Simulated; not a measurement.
Task: a single point in a Gaussian basis of CH5NOSSi2, SMILES N=C1O[SiH2][SiH2]S1, with the DFT code, driven from Python. Give the script and its output. Level of theory: PBE, def2-SVP basis, multiplicity 1, D4 dispersion.

Contents of `ch5nossi2.xyz`:
```text
11

N    -2.20210    0.42040    1.56480
C    -1.21380    0.25100    0.82900
O    -0.78840   -1.01520    0.68370
Si    0.65510   -1.37660   -0.21970
Si    1.15660    0.68760   -0.97490
S    -0.47030    1.66630    0.07320
H    -2.40190    1.47740    1.52910
H     1.67070   -1.98500    0.63090
H     0.21140   -2.29060   -1.28070
H     1.00810    0.89940   -2.39990
H     2.44000    1.20810   -0.41500
```

`run_energy.py`:
```python
import warnings

import dft as az
import numpy as np
import pandas as pd


def main() -> None:
    warnings.simplefilter('ignore', az.DeckWarning)

    geometry = az.Crystal.molecule_from_extxyz('ch5nossi2.xyz')

    calc = (
        geometry.calculation()
        .basis(gaussian='def2-SVP')
        .functional('pbe', dispersion='d4')
        .forces()
    )
    out = calc.run(threads=1)
    r = out.report

    print(f'E = {r["free_energy_ev"]:.6f} eV = {r["free_energy_ev"] / 27.211386246:.7f} Ha')
    print('converged:', r['converged'], ' doubts:', r['published_state_doubts'] or 'none')

    field = r['mean_field']
    print('<S^2> =', round(abs(field['state']['spin_squared']), 4), ' relativity:', field['relativity'])
    print('passes:', field['passes'])
    if 'symmetry' in field:
        print('occupied orbitals by irrep:', field['symmetry']['occupied'])

    symbols = [site.symbol for site in geometry.cartesian_sites]
    forces = np.array(r['forces_ev_ang'])
    print('largest force', round(float(np.linalg.norm(forces, axis=1).max()), 4), 'eV/A, rms', round(float(np.sqrt((forces ** 2).mean())), 4))

    charges = r['charge_distribution']
    table = pd.DataFrame({'atom': symbols, 'mulliken': charges['mulliken_charges_e'], 'lowdin': charges['lowdin_charges_e']})
    print(table.round(3).to_string())
    print('dipole (e A):', np.round(charges['dipole_moment_e_ang'], 4) + 0.0)


if __name__ == '__main__':
    main()
```

```console
$ python run_energy.py
E = -31217.254025 eV = -1147.2129256 Ha
converged: True  doubts: none
<S^2> = 0.0  relativity: none
passes: {'evaluations': 17, 'products': 13}
occupied orbitals by irrep: [{'A': 35}, {'A': 35}]
largest force 3.7864 eV/A, rms 0.932
   atom  mulliken  lowdin
0     N    -0.102   0.032
1     C    -0.019  -0.437
2     O    -0.304   0.062
3    Si     0.412   0.248
4    Si     0.187   0.086
5     S    -0.178   0.253
6     H     0.109   0.008
7     H    -0.039  -0.065
8     H    -0.042  -0.066
9     H    -0.011  -0.062
10    H    -0.013  -0.059
dipole (e A): [ 0.647   0.0256 -0.4634]
```

Total energies depend on the basis set; only differences at equal settings carry meaning. The geometry is a force-field or estimated start, not a minimum of this method, and the basis set is short of its limit. The Löwdin charges here are taken after orthogonalising the functions within each atom; they differ from plain Löwdin charges, and their signs can be unphysical. Finished in 5.7 s on 1 thread of Arm Neoverse V2, on a shared host, peak memory 0.28 GiB.

(Lines on the test bed's own set-up are left out of the output.)
